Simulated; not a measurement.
## CH₃AlBrI, SMILES [AlH2][CH](Br)I: an atomisation energy, step by step

Program: an electronic-structure code, Python API.

The script reads `ch3albri.xyz`:
```text
7

Al   -0.37010    1.02750   -0.13400
C     0.26380   -0.74230    0.31150
Br    2.12170   -0.83310   -0.11100
I    -0.70820   -2.19240   -0.83130
H    -0.31810    1.59580   -1.66620
H    -1.06740    2.00550    0.98730
H     0.13970   -0.92890    1.39800
```

Interactive session:
```pycon
>>> from collections import Counter
>>> import dft as az
>>> def single_point(molecule, charge=0, unpaired=0):
...     calc = (
...         molecule.calculation()
...         .basis(gaussian="def2-SVPD")
...         .functional("r2scan")
...     )
...     if charge:
...         calc = calc.charge(charge)
...     if unpaired:
...         calc = calc.spin("collinear", total=unpaired)
...     report = calc.run(threads=1, pin="off").report
...     if report["published_state_doubts"]:
...         print("  doubts:", report["published_state_doubts"])
...     return report["free_energy_ev"]
...
>>> geometry = az.Crystal.molecule_from_extxyz("ch3albri.xyz")
>>> unpaired = {"Al": 1, "C": 2, "Br": 1, "I": 1, "H": 1}
>>> counts = Counter(site.symbol for site in geometry.cartesian_sites)
>>> atom_energy = {s: single_point(az.Crystal.molecule().atom(s, (0, 0, 0)), 0, unpaired[s]) for s in counts}
>>> whole = single_point(geometry, 0, 0)
>>> for s, e in atom_energy.items():
...     print(f"{s:2s} x{counts[s]}  {e:14.5f} eV")
...
Al x1     -6591.89122 eV
C  x1     -1028.27148 eV
Br x1    -70036.41153 eV
I  x1     -8103.18845 eV
H  x3       -13.58417 eV
>>> print(f"CH3AlBrI: {whole:.5f} eV")
CH3AlBrI: -85819.50436 eV
>>> split = sum(counts[s] * e for s, e in atom_energy.items()) - whole
>>> print(f"atomisation energy (no zero-point term): {split:.3f} eV, {split / sum(counts.values()):.3f} eV an atom")
atomisation energy (no zero-point term): 18.989 eV, 2.713 eV an atom
```

18.989 eV from the electronic energies, without the zero-point term.

What to keep in mind:
- Total energies depend on the basis set; only differences at equal settings carry meaning.
- The geometry is a force-field or estimated start, not a minimum of this method, and the basis set is short of its limit. All parts are taken at fixed geometry, without zero-point energy.
- def2 sets replace the cores of elements past krypton by effective core potentials.
- The spin-orbit lowering of heavy atoms is left out.
- Run time: 9.8 s on 1 thread of Intel(R) Xeon(R) 6975P-C (Granite Rapids), on a shared host, peak memory 0.29 GiB.
